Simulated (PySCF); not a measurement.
# MgTe: changing the method

What do other methods print for MgTe?

Method: method and basis as typed in the scripts; program: PySCF 2.14.0.

4 further runs of the same task are left out: 1 for a known fault of the program, 3 that didn't finish.

## (1) Starting geometry

MgTe: 2 atoms, charge 0, spin multiplicity 1.

Bond lengths: Mg1–Te2 2.488 Å.

## (2) The base run

File input.py:

```python
from pyscf import gto, scf

mol = gto.M(
    atom='Mg 0 0 0; Te 0 0 2.488',
    basis='sbkjc',
    ecp={'Mg': 'sbkjc', 'Te': 'sbkjc'},
    charge=0,
    spin=0,
    verbose=3,
)
mf = scf.RHF(mol)
mf.kernel()
mf.stability(internal=True, external=True)
mf.dip_moment()
print('orbital energies (hartree):', mf.mo_energy[..., max(0, mol.nelec[1]-3):mol.nelec[0]+3].round(4))
```

Launch:

```sh
> python input.py
```

Output:

```text
converged SCF energy = -8.63002553517064
<class 'pyscf.scf.hf.RHF'> wavefunction is stable in the internal stability analysis
<class 'pyscf.scf.hf.RHF'> wavefunction is stable in the real -> complex stability analysis
<class 'pyscf.scf.hf.RHF'> wavefunction has an RHF/RKS -> UHF/UKS instability
Dipole moment(X, Y, Z, Debye):  0.00000, -0.00000, -8.26770
orbital energies (hartree): [-0.3288 -0.27   -0.27   -0.0603  0.0264  0.0264]
```

Run time: 0.92 s. Hardware: 1 thread, shared host.

In short: E(SCF) = -8.630026 Eh, μ = 8.27 D, internal stable; real -> complex stable; RHF/RKS -> UHF/UKS unstable.

The bond length is a typed value, not an optimised one.

## (3) B3lyp5 (RKS)

Variant 1 changes functional: none (Hartree–Fock) → b3lyp5; SCF type: RHF → RKS; step after the SCF: stability → analyze.

Edit input.py of step 2 so:

```diff
@@ -1,2 +1,2 @@
-from pyscf import gto, scf
+from pyscf import gto, dft
 
@@ -10,5 +10,5 @@
 )
-mf = scf.RHF(mol)
+mf = dft.RKS(mol, xc='b3lyp5')
 mf.kernel()
-mf.stability(internal=True, external=True)
+mf.mulliken_pop()
 mf.dip_moment()
```

Launch:

```sh
> python input.py
```

Output:

```text
converged SCF energy = -8.85415169986122
 ** Mulliken pop  **
pop of  0 Mg 3s           1.09866
pop of  0 Mg 4s           0.01366
pop of  0 Mg 3px          0.24443
pop of  0 Mg 3py          0.24443
pop of  0 Mg 3pz          0.10523
pop of  0 Mg 4px          0.00915
pop of  0 Mg 4py          0.00915
pop of  0 Mg 4pz         -0.01499
pop of  1 Te 5s           1.71555
pop of  1 Te 6s           0.18172
pop of  1 Te 5px          1.23410
pop of  1 Te 5py          1.23410
pop of  1 Te 5pz          0.78764
pop of  1 Te 6px          0.51232
pop of  1 Te 6py          0.51232
pop of  1 Te 6pz          0.11253
 ** Mulliken atomic charges  **
charge of    0Mg =      0.29029
charge of    1Te =     -0.29029
Dipole moment(X, Y, Z, Debye):  0.00000, -0.00000, -6.91809
orbital energies (hartree): [-0.2657 -0.1928 -0.1928 -0.1403 -0.0419 -0.0419]
```

Run time: 1 s. Hardware: 1 thread, shared host.

Outcome: E(SCF) = -8.854152 Eh, μ = 6.92 D.

## (4) Population analysis

Variant 2 changes step after the SCF: stability → analyze.

Edit input.py of step 2 so:

```diff
@@ -12,3 +12,3 @@
 mf.kernel()
-mf.stability(internal=True, external=True)
+mf.mulliken_pop()
 mf.dip_moment()
```

Launch:

```sh
> python input.py
```

Output:

```text
converged SCF energy = -8.63002553517064
 ** Mulliken pop  **
pop of  0 Mg 3s           1.12165
pop of  0 Mg 4s           0.05063
pop of  0 Mg 3px          0.19253
pop of  0 Mg 3py          0.19253
pop of  0 Mg 3pz          0.11508
pop of  0 Mg 4px          0.00459
pop of  0 Mg 4py          0.00459
pop of  0 Mg 4pz          0.00294
pop of  1 Te 5s           1.68433
pop of  1 Te 6s           0.17795
pop of  1 Te 5px          1.23667
pop of  1 Te 5py          1.23667
pop of  1 Te 5pz          0.72833
pop of  1 Te 6px          0.56621
pop of  1 Te 6py          0.56621
pop of  1 Te 6pz          0.11909
 ** Mulliken atomic charges  **
charge of    0Mg =      0.31547
charge of    1Te =     -0.31547
Dipole moment(X, Y, Z, Debye):  0.00000, -0.00000, -8.26770
orbital energies (hartree): [-0.3288 -0.27   -0.27   -0.0603  0.0264  0.0264]
```

Wall time 0.67 s (1 thread, shared host).

Result: E(SCF) = -8.630026 Eh (no change), μ = 8.27 D.

## (5) Blyp (RKS)

Variant 3 changes functional: none (Hartree–Fock) → blyp; SCF type: RHF → RKS; step after the SCF: stability → analyze.

Edit input.py of step 2 so:

```diff
@@ -1,2 +1,2 @@
-from pyscf import gto, scf
+from pyscf import gto, dft
 
@@ -10,5 +10,5 @@
 )
-mf = scf.RHF(mol)
+mf = dft.RKS(mol, xc='blyp')
 mf.kernel()
-mf.stability(internal=True, external=True)
+mf.mulliken_pop()
 mf.dip_moment()
```

Launch:

```sh
> python input.py
```

Output:

```text
converged SCF energy = -8.84555000330763
 ** Mulliken pop  **
pop of  0 Mg 3s           1.09585
pop of  0 Mg 4s           0.00412
pop of  0 Mg 3px          0.25814
pop of  0 Mg 3py          0.25814
pop of  0 Mg 3pz          0.10171
pop of  0 Mg 4px          0.01430
pop of  0 Mg 4py          0.01430
pop of  0 Mg 4pz         -0.01921
pop of  1 Te 5s           1.72376
pop of  1 Te 6s           0.18271
pop of  1 Te 5px          1.23115
pop of  1 Te 5py          1.23115
pop of  1 Te 5pz          0.80051
pop of  1 Te 6px          0.49640
pop of  1 Te 6py          0.49640
pop of  1 Te 6pz          0.11055
 ** Mulliken atomic charges  **
charge of    0Mg =      0.27264
charge of    1Te =     -0.27264
Dipole moment(X, Y, Z, Debye):  0.00000, -0.00000, -6.37631
orbital energies (hartree): [-0.242  -0.1659 -0.1659 -0.1538 -0.0549 -0.0549]
```

Run time: 1 s. Hardware: 1 thread, shared host.

Outcome: E(SCF) = -8.845550 Eh, μ = 6.38 D.

## (6) Gradient

Variant 4 changes step after the SCF: stability → gradient.

Edit input.py of step 2 so:

```diff
@@ -12,3 +12,3 @@
 mf.kernel()
-mf.stability(internal=True, external=True)
+mf.nuc_grad_method().kernel()
 mf.dip_moment()
```

Launch:

```sh
> python input.py
```

Output:

```text
converged SCF energy = -8.63002553517064
--------------- RHF gradients ---------------
         x                y                z
0 Mg    -0.0000000000     0.0000000000     0.0124046180
1 Te     0.0000000000    -0.0000000000    -0.0124046180
----------------------------------------------
Dipole moment(X, Y, Z, Debye):  0.00000, -0.00000, -8.26770
orbital energies (hartree): [-0.3288 -0.27   -0.27   -0.0603  0.0264  0.0264]
```

It took 0.98 s on 1 thread, shared host.

This run: E(SCF) = -8.630026 Eh (no change), μ = 8.27 D, gradient on the second atom -0.0124 Eh/bohr.

## (7) Side by side

```
                run  E(SCF) (hartree)  from base (eV)  SCF dipole (D)                 after the SCF
               base         -8.630026               0            8.27  unstable: RHF/RKS -> UHF/UKS
       b3lyp5 (RKS)         -8.854152  not comparable            6.92                           n/a
population analysis         -8.630026          0.0000            8.27                           n/a
         blyp (RKS)         -8.845550  not comparable            6.38                           n/a
           gradient         -8.630026          0.0000            8.27                           n/a
```

Wall time on 1 thread, shared host, start-up included: base 0.92 s; b3lyp5 (RKS) 1 s; population analysis 0.67 s; blyp (RKS) 1 s; gradient 0.98 s.

**Reading.** Total energies of different functionals can't be compared with each other; differences within one functional can.
